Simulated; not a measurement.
# ScIn2N3: one candidate of a structure search, part 2 of 4

Where does this trial cell of ScIn2N3 go when cell and atoms are let free?

DFT PBE, scalar-relativistic, plane waves, PAW. Earlier steps stand in the parts before.

## 4. Coarse relaxation

input.yaml

```yaml
crystal:
  lattice:
    - [5.5117893, 0.0, 0.0]
    - [-2.75589465, 4.77334955, 0.0]
    - [0.0, 0.0, 3.73260684]
  atoms:
    - { symbol: Sc, position: [0.0, 0.0, 0.5] }
    - { symbol: In, position: [0.33333333, 0.66666667, 0.0] }
    - { symbol: In, position: [0.66666667, 0.33333333, 0.0] }
    - { symbol: "N", position: [0.5, 0.0, 0.0], spin: 1.0 }
    - { symbol: "N", position: [0.0, 0.5, 0.0], spin: 1.0 }
    - { symbol: "N", position: [0.5, 0.5, 0.0], spin: 1.0 }
basis:
  ecutwfc: 420
kpoints:
  mp_grid: { grid: [6, 6, 6] }
hamiltonian:
  xc: pbe
scf:
  occupations: { method: gaussian, width: 0.1 }
  lower_state_search: "off"
output:
  forces: true
  stress: true
  eigenvalues: true
  populations: true
magnetization:
  spin_polarized: true
relax:
  adjacent_minimum: "off"
  f_tol: 0.04
  max_steps: 70
  cell: { stress_tol: 0.4 }
```

Command:

```
$ dft run input.yaml --threads 1 --pin off --max-ram 2560MiB --backend cpu --events-out ev --progress --plain --runs-dir out
```

What it wrote:

```text
Warning: RAYON_NUM_THREADS=1 ignored (pool sized by the plan → 1); use --threads N
Engine: dft, x86_64-unknown-linux-gnu
Pseudopotentials: kind: paw
Pseudopotential: Sc, paw, valence charge 11, recommended cutoff 420 eV (normal), Sc.paw
Pseudopotential: In, paw, valence charge 13, recommended cutoff 420 eV (normal), In.paw
Pseudopotential: N, paw, valence charge 5, recommended cutoff 420 eV (normal), N.paw
Functional definition: PBE
  parameter kappa = 0.804
  parameter beta = 0.06672455060314922
  exchange = pbe_x(kappa = kappa, mu = beta*pi^2/3)
  correlation = pbe_c(beta = beta)
Crystal: 6 atoms, lattice volume = 98.204 Å³
Basis set: ecut = 420 eV, 1927 PW (Γ), exchange–correlation on 80×80×50 points (8 copies of the dense FFT grid, shifted against one another)
Bands: 34, of which v1, the nominal top of the filled ones, is band 26 counted from 1 (25 counted from 0)
Symmetry: 24 space group operations
Space group: P6/mmm (ITA 191), of the structure as read, at distance tolerance 4.6e-5 Å
Magnetic group: BNS 191.233 (UNI 1463), of the structure as read, at distance tolerance 4.6e-5 Å
k-points: 28 of 216
Non-local potential: Sc, projectors of the file, l = 0: 3, l = 1: 2, l = 2: 3, l = 3: 1
Non-local potential: In, projectors of the file, l = 0: 2, l = 1: 2, l = 2: 2, l = 3: 2
Non-local potential: N, projectors of the file, l = 0: 2, l = 1: 2, l = 2: 1
PAW form: soft (Blöchl's): semilocal exchange-correlation on the pseudo side does not see the compensation charge
PAW one-centre angular grid: Sc, 590 points (default); XC on 64 Gauss nodes
PAW one-centre angular grid: In, 590 points (default); XC on 64 Gauss nodes
PAW one-centre angular grid: N, 110 points (default); XC on 64 Gauss nodes
Initial density: superposition of atomic densities (chi_scale 0.1, normalization cell, long waves kept (reshape's long-wave potential 0.03 eV rms))
Starting moments: Σ|m| = 3 μB on 3 of 6 sites
Initial wavefunctions: pseudopotential atomic-orbital guess
Functional: x = pbe(κ = 0.804, μ = 0.2195149727645171), c = pbe(β = 0.06672455060314922)
SCF iter   1: F=—  HF=-14459.467549 eV  |F-HF|=—  |Δ(HF+E_count)|=         —  Δρ=1.05e-1 (↑5.09e-2 ↓1.05e-1)  dr2=3.11e1  dr2_m=9.20e-1  M=0.504 μB ∫|m|=0.892 μB  β_m=0.30  ethr=3.10e-3  ⟨swp⟩=6.9  Hψ=8903  notcnv=0
preconditioner: auto → Kerker (q_TF=auto, 2.454 Å⁻¹)  [metal: Δε(μ)=0.010 eV  Ē_g=12.532 eV  σ=0.100 eV  W_gap=0.06  n_scr=26 (ndim 8)  ℏωp=24.9 eV  f_vac=0.000  D(μ)=1.82/eV (n_scr^D=8)]
spin=Collinear: Kerker preconditioning applied to the charge; magnetization (m = ρ↑ − ρ↓) channel mixes plain (no charge-response kernel on spin).
SCF iter   2: F=—  HF=-14455.183379 eV  |F-HF|=—  |Δ(HF+E_count)|=    4.28e0  Δρ=4.62e-2 (↑2.90e-2 ↓4.62e-2)  dr2=5.40e0  dr2_m=3.86e-1  M=0.651 μB ∫|m|=0.928 μB  β_m=0.30  ethr=3.10e-3  ⟨swp⟩=2.9  Hψ=4059  notcnv=0  defer=119
SCF iter   3: F=—  HF=-14454.472910 eV  |F-HF|=—  |Δ(HF+E_count)|=   7.10e-1  Δρ=3.31e-2 (↑1.54e-2 ↓3.31e-2)  dr2=2.15e0  dr2_m=2.44e-1  M=0.563 μB ∫|m|=0.805 μB  β_m=0.30  ethr=3.10e-3  ⟨swp⟩=2.6  Hψ=3297  notcnv=0  defer=84
SCF iter   4: F=—  HF=-14454.134718 eV  |F-HF|=—  |Δ(HF+E_count)|=   3.38e-1  Δρ=2.18e-2 (↑2.18e-2 ↓1.27e-2)  dr2=6.02e-1  dr2_m=1.65e-1  M=0.471 μB ∫|m|=0.679 μB  β_m=0.30  ethr=3.10e-3  ⟨swp⟩=2.6  Hψ=3298  notcnv=0  defer=55
SCF iter   5: F=—  HF=-14454.162142 eV  |F-HF|=—  |Δ(HF+E_count)|=   2.74e-2  Δρ=1.67e-2 (↑8.83e-3 ↓1.67e-2)  dr2=5.79e-1  dr2_m=9.83e-2  M=0.476 μB ∫|m|=0.632 μB  β_m=0.30  ethr=1.16e-3  ⟨swp⟩=2.4  Hψ=2621  notcnv=0  defer=55
SCF iter   6: F=—  HF=-14454.144306 eV  |F-HF|=—  |Δ(HF+E_count)|=   1.78e-2  Δρ=1.05e-2 (↑7.49e-3 ↓1.05e-2)  dr2=8.91e-2  dr2_m=6.17e-2  M=0.467 μB ∫|m|=0.583 μB  β_m=0.30  ethr=1.11e-3  ⟨swp⟩=2.0  Hψ=2291  notcnv=0  defer=54
SCF iter   7: F=—  HF=-14454.164113 eV  |F-HF|=—  |Δ(HF+E_count)|=   1.98e-2  Δρ=9.88e-3 (↑9.88e-3 ↓6.29e-3)  dr2=1.02e-1  dr2_m=4.93e-2  M=0.383 μB ∫|m|=0.480 μB  β_m=0.30  ethr=1.71e-4  ⟨swp⟩=2.0  Hψ=2272  notcnv=0  defer=54
SCF iter   8: F=—  HF=-14454.172299 eV  |F-HF|=—  |Δ(HF+E_count)|=   8.19e-3  Δρ=6.70e-3 (↑6.70e-3 ↓5.47e-3)  dr2=7.45e-3  dr2_m=3.25e-2  M=0.395 μB ∫|m|=0.461 μB  β_m=0.30  ethr=1.71e-4  ⟨swp⟩=2.0  Hψ=2217  notcnv=0  defer=53
Mixer restart at iter 8: flushing history
spin-set hold released at iteration 8 (site moments contracting): the magnetisation degrees of freedom join the quasi-Newton model from the next iteration; the mixer history was flushed
SCF iter   9: F=—  HF=-14454.180894 eV  |F-HF|=—  |Δ(HF+E_count)|=   8.59e-3  Δρ=5.40e-3 (↑4.92e-3 ↓5.40e-3)  dr2=1.00e-3  dr2_m=2.37e-2  M=0.421 μB ∫|m|=0.463 μB  β_m=0.65  ethr=1.43e-5  ⟨swp⟩=1.5  Hψ=2085  notcnv=0  defer=53
SCF iter  10: F=—  HF=-14454.200718 eV  |F-HF|=—  |Δ(HF+E_count)|=   1.98e-2  Δρ=6.52e-3 (↑6.52e-3 ↓3.29e-3)  dr2=2.71e-2  dr2_m=2.07e-2  M=0.542 μB ∫|m|=0.553 μB  β_m=0.53  ethr=1.93e-6  ⟨swp⟩=2.6  Hψ=3625  notcnv=0  defer=51
SCF iter  11: F=—  HF=-14454.225717 eV  |F-HF|=—  |Δ(HF+E_count)|=   2.50e-2  Δρ=5.73e-3 (↑5.73e-3 ↓4.53e-3)  dr2=9.10e-3  dr2_m=2.26e-2  M=0.761 μB ∫|m|=0.763 μB  β_m=0.40  ethr=1.93e-6  ⟨swp⟩=2.6  Hψ=3731  notcnv=0  defer=50
SCF iter  12: F=—  HF=-14454.250553 eV  |F-HF|=—  |Δ(HF+E_count)|=   2.48e-2  Δρ=5.89e-3 (↑5.89e-3 ↓4.75e-3)  dr2=1.45e-2  dr2_m=2.36e-2  M=1.047 μB ∫|m|=1.051 μB  β_m=0.96  ethr=1.93e-6  ⟨swp⟩=2.1  Hψ=3720  notcnv=0  defer=51
SCF iter  13: F=—  HF=-14454.283219 eV  |F-HF|=—  |Δ(HF+E_count)|=   3.27e-2  Δρ=5.58e-3 (↑5.58e-3 ↓1.78e-3)  dr2=5.50e-2  dr2_m=9.68e-3  M=1.233 μB ∫|m|=1.263 μB  β_m=0.98  ethr=1.93e-6  ⟨swp⟩=2.4  Hψ=3670  notcnv=0  defer=51
SCF iter  14: F=—  HF=-14454.286520 eV  |F-HF|=—  |Δ(HF+E_count)|=   3.30e-3  Δρ=2.46e-3 (↑1.69e-3 ↓2.46e-3)  dr2=7.22e-3  dr2_m=2.76e-3  M=1.208 μB ∫|m|=1.331 μB  β_m=0.86  ethr=1.93e-6  ⟨swp⟩=3.0  Hψ=4094  notcnv=0  defer=52
SCF iter  15: F=—  HF=-14454.281149 eV  |F-HF|=—  |Δ(HF+E_count)|=   5.37e-3  Δρ=3.39e-3 (↑2.97e-3 ↓3.39e-3)  dr2=6.63e-3  dr2_m=7.20e-3  M=1.115 μB ∫|m|=1.167 μB  β_m=0.89  ethr=1.93e-6  ⟨swp⟩=2.4  Hψ=3733  notcnv=0  defer=59
SCF iter  16: F=—  HF=-14454.283825 eV  |F-HF|=—  |Δ(HF+E_count)|=   2.68e-3  Δρ=2.83e-3 (↑2.30e-3 ↓2.83e-3)  dr2=3.81e-3  dr2_m=4.90e-3  M=1.121 μB ∫|m|=1.183 μB  β_m=0.83  ethr=1.93e-6  ⟨swp⟩=2.0  Hψ=3279  notcnv=0  defer=58
SCF iter  17: F=—  HF=-14454.287862 eV  |F-HF|=—  |Δ(HF+E_count)|=   4.04e-3  Δρ=1.58e-3 (↑1.17e-3 ↓1.58e-3)  dr2=1.13e-3  dr2_m=1.50e-3  M=1.139 μB ∫|m|=1.216 μB  β_m=0.92  ethr=1.93e-6  ⟨swp⟩=2.0  Hψ=3312  notcnv=0  defer=58
SCF iter  18: F=—  HF=-14454.289460 eV  |F-HF|=—  |Δ(HF+E_count)|=   1.60e-3  Δρ=5.59e-4 (↑3.35e-4 ↓5.59e-4)  dr2=2.60e-4  dr2_m=1.60e-4  M=1.157 μB ∫|m|=1.244 μB  β_m=0.92  ethr=1.93e-6  ⟨swp⟩=2.0  Hψ=3229  notcnv=0  defer=58
SCF iter  19: F=—  HF=-14454.289534 eV  |F-HF|=—  |Δ(HF+E_count)|=   7.37e-5  Δρ=3.89e-4 (↑3.40e-4 ↓3.89e-4)  dr2=7.06e-5  dr2_m=9.07e-5  M=1.175 μB ∫|m|=1.270 μB  β_m=0.96  ethr=5.00e-7  ⟨swp⟩=2.1  Hψ=3336  notcnv=0  defer=57
SCF iter  20: F=—  HF=-14454.290454 eV  |F-HF|=—  |Δ(HF+E_count)|=   9.21e-4  Δρ=1.41e-4 (↑1.26e-4 ↓1.41e-4)  dr2=1.01e-5  dr2_m=1.26e-5  M=1.171 μB ∫|m|=1.264 μB  β_m=0.98  ethr=1.36e-7  ⟨swp⟩=2.0  Hψ=3165  notcnv=0  defer=55
SCF iter  21: F=—  HF=-14454.290469 eV  |F-HF|=—  |Δ(HF+E_count)|=   1.53e-5  Δρ=2.88e-5 (↑2.88e-5 ↓2.12e-5)  dr2=6.50e-7  dr2_m=4.52e-7  M=1.170 μB ∫|m|=1.261 μB  β_m=0.99  ethr=1.93e-8  ⟨swp⟩=2.0  Hψ=3296  notcnv=0  defer=55
SCF iter  22: F=—  HF=-14454.290470 eV  |F-HF|=—  |Δ(HF+E_count)|=   6.40e-7  Δρ=9.20e-6 (↑9.20e-6 ↓4.38e-6)  dr2=2.42e-7  dr2_m=1.25e-8  M=1.170 μB ∫|m|=1.261 μB  β_m=0.89  ethr=1.25e-9  ⟨swp⟩=2.0  Hψ=3319  notcnv=0  defer=55
iter 23 did not close the SCF: its close was put off for a magnetic moment that had not settled (scf_convergence_deferred on its scf_iter line)
SCF iter  23: F=-14454.290470 eV  HF=-14454.290470 eV  |F-HF|=2.79e-8  |Δ(HF+E_count)|=   1.40e-8  Δρ=4.65e-6 (↑4.65e-6 ↓2.16e-6)  dr2=4.70e-8  dr2_m=4.48e-9  M=1.170 μB ∫|m|=1.261 μB  β_m=0.85  ethr=1.92e-10  ⟨swp⟩=9.2  Hψ=7431  notcnv=0
iter 24 did not close the SCF: its close was put off until two iterations running show no level that it waits for move by more than its bar (scf_convergence_deferred on its scf_iter line)
SCF iter  24: F=-14454.290470 eV  HF=-14454.290470 eV  |F-HF|=8.08e-10  |Δ(HF+E_count)|=   8.60e-9  Δρ=1.82e-6 (↑1.82e-6 ↓5.89e-7)  dr2=4.64e-9  dr2_m=6.52e-10  M=1.170 μB ∫|m|=1.261 μB  β_m=0.91  ethr=9.05e-11  ⟨swp⟩=2.0  Hψ=5902  notcnv=0
iter 25 did not close the SCF: its close was put off until two iterations running show no level that it waits for move by more than its bar (scf_convergence_deferred on its scf_iter line)
SCF iter  25: F=-14454.290470 eV  HF=-14454.290470 eV  |F-HF|=9.82e-11  |Δ(HF+E_count)|=   2.48e-9  Δρ=3.73e-7 (↑3.73e-7 ↓1.79e-7)  dr2=1.03e-10  dr2_m=3.56e-11  M=1.170 μB ∫|m|=1.261 μB  β_m=0.96  ethr=8.91e-12  ⟨swp⟩=1.1  Hψ=5492  notcnv=0
iter 26 did not close the SCF: its close was put off until two iterations running show no level that it waits for move by more than its bar (scf_convergence_deferred on its scf_iter line)
SCF iter  26: F=-14454.290470 eV  HF=-14454.290470 eV  |F-HF|=2.55e-11  |Δ(HF+E_count)|=  1.93e-10  Δρ=2.09e-7 (↑2.09e-7 ↓8.00e-8)  dr2=6.74e-11  dr2_m=9.97e-12  M=1.170 μB ∫|m|=1.261 μB  β_m=0.94  ethr=1.00e-12  ⟨swp⟩=1.0  Hψ=5220  notcnv=0
SCF iter  27: F=-14454.290470 eV  HF=-14454.290470 eV  |F-HF|=7.28e-12  |Δ(HF+E_count)|=  2.18e-11  Δρ=5.76e-8 (↑5.76e-8 ↓4.59e-8)  dr2=2.00e-12  dr2_m=1.67e-12  M=1.170 μB ∫|m|=1.261 μB  ethr=1.00e-12  ⟨swp⟩=1.0  Hψ=3972  notcnv=0
SCF 1 converged in 27 iterations: F = -14454.290470 eV  dr2 = 2.00e-12
relax step   1: F+E_penalty+E_count = -14454.29047009 eV  Δ(F+E_penalty+E_count) = +0.000e0 eV  max|allowed force component| = 2.220e-16 eV/Å  Δτ_max = 0.0000 Å  P = +116.861 GPa  Ω = 98.204 Å³  (27 SCF iters, dr2 threshold 1.00e-7 eV, accepted)
[... from here on, the SCF cycles and remarks between the steps are left out ...]
relax step   2: F+E_penalty+E_count = -14462.93311324 eV  Δ(F+E_penalty+E_count) = -8.643e0 eV  max|allowed force component| = 7.401e-17 eV/Å  Δτ_max = 0.0000 Å  P = +71.766 GPa  Ω = 107.797 Å³  energy of the carried Pulay correction = -3.140e-2 eV  (14 SCF iters, dr2 threshold 6.00e-7 eV, accepted)
relax step   3: F+E_penalty+E_count = -14468.42098834 eV  Δ(F+E_penalty+E_count) = -5.488e0 eV  max|allowed force component| = 1.573e-16 eV/Å  Δτ_max = 0.0000 Å  P = +40.877 GPa  Ω = 117.303 Å³  energy of the carried Pulay correction = -5.955e-2 eV  (13 SCF iters, dr2 threshold 6.00e-7 eV, accepted)
relax step   4: F+E_penalty+E_count = -14471.53758024 eV  Δ(F+E_penalty+E_count) = -3.117e0 eV  max|allowed force component| = 2.174e-16 eV/Å  Δτ_max = 0.0000 Å  P = +20.227 GPa  Ω = 126.522 Å³  energy of the carried Pulay correction = -8.437e-2 eV  (14 SCF iters, dr2 threshold 6.00e-7 eV, accepted)
relax step   5: F+E_penalty+E_count = -14473.13599543 eV  Δ(F+E_penalty+E_count) = -1.598e0 eV  max|allowed force component| = 1.172e-16 eV/Å  Δτ_max = 0.0000 Å  P = +6.569 GPa  Ω = 130.725 Å³  energy of the carried Pulay correction = -9.368e-2 eV  (18 SCF iters, dr2 threshold 6.00e-7 eV, accepted)
relax step   6: F+E_penalty+E_count = -14473.47664520 eV  Δ(F+E_penalty+E_count) = -3.406e-1 eV  max|allowed force component| = 2.467e-16 eV/Å  Δτ_max = 0.0000 Å  P = +1.578 GPa  Ω = 128.971 Å³  energy of the carried Pulay correction = -8.776e-2 eV  (14 SCF iters, dr2 threshold 6.00e-7 eV, accepted)
relax step   7: F+E_penalty+E_count = -14473.51299179 eV  Δ(F+E_penalty+E_count) = -3.635e-2 eV  max|allowed force component| = 5.860e-17 eV/Å  Δτ_max = 0.0000 Å  P = -0.393 GPa  Ω = 128.539 Å³  energy of the carried Pulay correction = -8.614e-2 eV  (10 SCF iters, dr2 threshold 6.00e-7 eV, accepted)
relax step   8: F+E_penalty+E_count = -14473.51943282 eV  Δ(F+E_penalty+E_count) = -6.441e-3 eV  max|allowed force component| = 4.472e-17 eV/Å  Δτ_max = 0.0000 Å  P = +0.239 GPa  Ω = 126.610 Å³  energy of the carried Pulay correction = -8.081e-2 eV  (10 SCF iters, dr2 threshold 6.00e-7 eV, accepted)
relax step   9: F+E_penalty+E_count = -14473.51819687 eV  Δ(F+E_penalty+E_count) = +1.236e-3 eV  max|allowed force component| = 1.187e-16 eV/Å  Δτ_max = 0.0000 Å  P = +0.004 GPa  Ω = 127.388 Å³  energy of the carried Pulay correction = -8.297e-2 eV  (9 SCF iters, dr2 threshold 4.23e-7 eV, accepted)
relax step  10: F+E_penalty+E_count = -14474.17614100 eV  Δ(F+E_penalty+E_count) = -6.579e-1 eV  max|allowed force component| = 1.742e-16 eV/Å  Δτ_max = 0.0000 Å  P = +4.830 GPa  Ω = 127.388 Å³  stress off target by 7.07e0 GPa  SCF on the basis re-selected at this cell (its energy is not comparable with the rows above)  (11 SCF iters)
relax step  11: F+E_penalty+E_count = -14474.27892342 eV  Δ(F+E_penalty+E_count) = -1.028e-1 eV  max|allowed force component| = 1.095e-16 eV/Å  Δτ_max = 0.0000 Å  P = +1.329 GPa  Ω = 131.660 Å³  energy of the carried Pulay correction = -7.409e-3 eV  (10 SCF iters, dr2 threshold 6.00e-7 eV, accepted)
relax step  12: F+E_penalty+E_count = -14474.23984727 eV  Δ(F+E_penalty+E_count) = +3.908e-2 eV  max|allowed force component| = 1.095e-16 eV/Å  Δτ_max = 0.0000 Å  P = -2.215 GPa  Ω = 137.640 Å³  energy of the carried Pulay correction = -2.085e-2 eV  (9 SCF iters, dr2 threshold 6.00e-7 eV, rejected (line search))
relax step  13: F+E_penalty+E_count = -14474.28382845 eV  Δ(F+E_penalty+E_count) = -4.905e-3 eV  max|allowed force component| = 1.187e-16 eV/Å  Δτ_max = 0.0000 Å  P = -0.084 GPa  Ω = 134.047 Å³  energy of the carried Pulay correction = -1.231e-2 eV  (10 SCF iters, accepted)
relax step  14: F+E_penalty+E_count = -14474.29645917 eV  Δ(F+E_penalty+E_count) = -1.263e-2 eV  max|allowed force component| = 1.527e-16 eV/Å  Δτ_max = 0.0000 Å  P = -0.082 GPa  Ω = 134.047 Å³  stress off target by 1.19e-1 GPa  SCF on the basis re-selected at this cell (its energy is not comparable with the rows above)  (7 SCF iters)
basis re-selected at this cell: Δ(F+E_penalty+E_count) = -1.263e-2 eV, ΔP = +0.002 GPa vs the last step (what re-selecting the basis moved, of the pressure what is left beyond the Pulay correction that the steps carried, after the strain that the cell walked since its last selection, with what the two solves' SCF thresholds leave and, on support functions, any second-order correction that the steps lacked; it is no measure of the basis error at this ecutwfc). This SCF's stress stands 1.19e-1 GPa from its target on what of the cell is left free (relax.cell.stress_tol is 4.00e-1 GPa) and its largest allowed force component is 1.53e-16 eV/Å (relax.f_tol is 4.00e-2 eV/Å): within both
SCF converged after 7 iterations
Magnetization: -0.9952 μB (25.5024 up, 26.4976 down)
Absolute magnetization: 2.0192 μB (∫|ρ↑−ρ↓|, with the PAW one-centre terms)
Spin contamination: 0.1528 ħ² per cell (⟨S²⟩ above its minimum at these occupations)
Per-site moments (μB) at R_I (Å): [(0.2682676336235073, 1.332274099127863), (-0.005471373883403451, 0.8243500282756103), (-0.005471373883403466, 0.8243500282756103), (-0.3889845284248473, 0.8243500282756103), (-0.38898452842484704, 0.8243500282756103), (-0.3889845284248471, 0.8243500282756103)]
Free energy (F): -14474.296459 eV
Harris-Foulkes:  -14474.296459 eV  (|F-HF|=9.46e-11)
Internal energy: -14474.287394 eV  (E = F + TS)
E sigma→0 (E₀):  -14474.291927 eV
Entropy (-TS):   -0.009065 eV (-1.511 meV/atom)
Fermi energy:    5.517006 eV
--- Per-component energies (eV) ---
  E_band       = -385.957044
  E_kinetic    = 1120.593382
  E_local      = -4663.724364  (includes V_loc(G=0)·N_el)
  E_nonlocal   = 962.084216
  E_hartree    = 1762.508925
  E_xc         = -705.396170
  E_vxc        = -543.930351  (∫ρ·V_xc dr)
  E_paw        = -9650.714236  (= ΣΔE_a)
  E_vpaw       = -785.997960  (= ΣTr[D̂ρ^β])
  E_aug_tail   = 0.000332  (compensation charges beyond the density's cutoff)
  E_ewald      = -3299.639479
  E_smearing   = -0.009065  (= −TS)
  E_closure    = -0.000000  (closes the sum)
  Σ components = -14474.296459   (vs F -14474.296459, Δ=0.00e0)
--- Forces (eV/Å), atoms counted from 1 ---
  atom   1  Sc     0.00000000    -0.00000000     0.00000000
  atom   2  In     0.00000000     0.00000000     0.00000000
  atom   3  In    -0.00000000    -0.00000000     0.00000000
  atom   4  N      0.00000000     0.00000000     0.00000000
  atom   5  N      0.00000000     0.00000000     0.00000000
  atom   6  N      0.00000000    -0.00000000     0.00000000
  max |Σ_I F_I| component: 2.78e-17 eV/Å
--- Stress (GPa, compression-positive) ---
       -0.118946      -0.000000       0.000000
        0.000000      -0.118946       0.000000
        0.000000       0.000000      -0.009345
  P = ⅓ Tr σ = -0.0824 GPa (-0.824 kbar)
--- Band table (eV; the first three rows and the last of 56) ---
  k-point 0 ↑: bands = ["-45.8303", "-24.5341", "-24.5341", "-24.0322", "-9.4738", "-9.3184", "-9.3184", "-8.7096", "-8.3816", "-8.3816", "-8.1490", "-8.1490", "-8.1036", "-8.1036", "-7.1917", "-5.4801", "-5.4801", "-1.5969", "2.1264", "2.1264", "3.7086", "5.0792", "5.0792", "5.2138", "5.2314", "5.7092", "5.8796", "5.8796", "6.5404", "6.5852", "6.5852", "6.9751", "6.9751", "10.0849"]
[... 3 lines left out ...]
--- Relaxed structure (12 steps of the walk, 11 accepted, 2 SCFs on fresh bases) ---
  F+E_penalty+E_count = -14474.29645917 eV   max|allowed force component| = 1.527e-16 eV/Å   (the final SCF, on the basis selected at the relaxed cell)
  cell:  # Å, volume = 134.0469 Å³
    - [6.922744883365807, 0.0, 0.0]
    - [-3.4613724416829035, 5.9952729329135295, 0.0]
    - [0.0, 0.0, 3.229755391825122]
  atoms:
    - { symbol: Sc, position: [2.4892920875583373e-34, 3.094363441951926e-35, 0.5] }
    - { symbol: In, position: [0.3333333333333333, 0.6666666666666666, 0.0] }
    - { symbol: In, position: [0.6666666666666666, 0.3333333333333333, 0.0] }
    - { symbol: N, position: [0.5, 3.7825834944064754e-36, 0.0] }
    - { symbol: N, position: [0.0, 0.5, 0.0] }
    - { symbol: N, position: [0.5, 0.5, 0.0] }
--- Löwdin populations: 6 sites ---
  site symbol       q [e]    m [muB]
     0     Sc     10.0411     0.3769
     1     In     12.2638     0.0916
     2     In     12.2638     0.0916
     3      N      5.7420    -0.5242
     4      N      5.7420    -0.5242
     5      N      5.7420    -0.5242
  spilling = 0.003949 (of n_electrons = 52.000000)
```

Wall time 7.4 min (1 thread of AMD EPYC (Zen 3), shared host); peak memory 0.58 GiB.

Step by step:

```
step  E - E(step 1) (eV/cell)  largest force component (eV/Å)  pressure (GPa)  volume (Å³)
   1                   0.0000                          0.0000          116.86        98.20
   2                  -8.6426                          0.0000           71.77       107.80
   3                 -14.1305                          0.0000           40.88       117.30
   4                 -17.2471                          0.0000           20.23       126.52
   5                 -18.8455                          0.0000            6.57       130.73
   6                 -19.1862                          0.0000            1.58       128.97
   7                 -19.2225                          0.0000           -0.39       128.54
   8                 -19.2290                          0.0000            0.24       126.61
   9                 -19.2277                          0.0000            0.00       127.39
  10                 -19.8857                          0.0000            4.83       127.39
  11                 -19.9885                          0.0000            1.33       131.66
  12                 -19.9494                          0.0000           -2.21       137.64
  13                 -19.9934                          0.0000           -0.08       134.05
  14                 -20.0060                          0.0000           -0.08       134.05
```

Step 1 is the start. Steps 10, 14 each repeat the geometry before them on a plane-wave basis chosen anew, so the energy can jump there without any move. Step 12 was tried and not accepted. The walk judges its steps with a correction for the finite basis (Pulay term) that this column leaves out, so accepted steps can climb here and lower ones be refused.

|  | before | after | change |
| --- | --- | --- | --- |
| a (Å) | 5.512 | 6.923 | +25.6 % |
| b (Å) | 5.512 | 6.923 | +25.6 % |
| c (Å) | 3.733 | 3.230 | -13.5 % |
| volume (Å³/atom) | 16.37 | 22.34 | +36.5 % |
| shortest distance (Å) | 1.591 | 1.998 | +25.6 % |
| space group (0.01 Å) | P6/mmm | P6/mmm | same |

The run keeps the 24 symmetry operations of the start, so it could not have lowered the symmetry.

By site:

```tsv
atom	moment in the atom's sphere (μB)	Löwdin electrons
Sc1	0.27	10.04
In2	-0.01	12.26
In3	-0.01	12.26
N4	-0.39	5.74
N5	-0.39	5.74
N6	-0.39	5.74
```

The Löwdin counts miss 0.21 of the 52 electrons, which the atomic orbitals do not span, so they are no charges.

(Continued in part 3 of 4.)
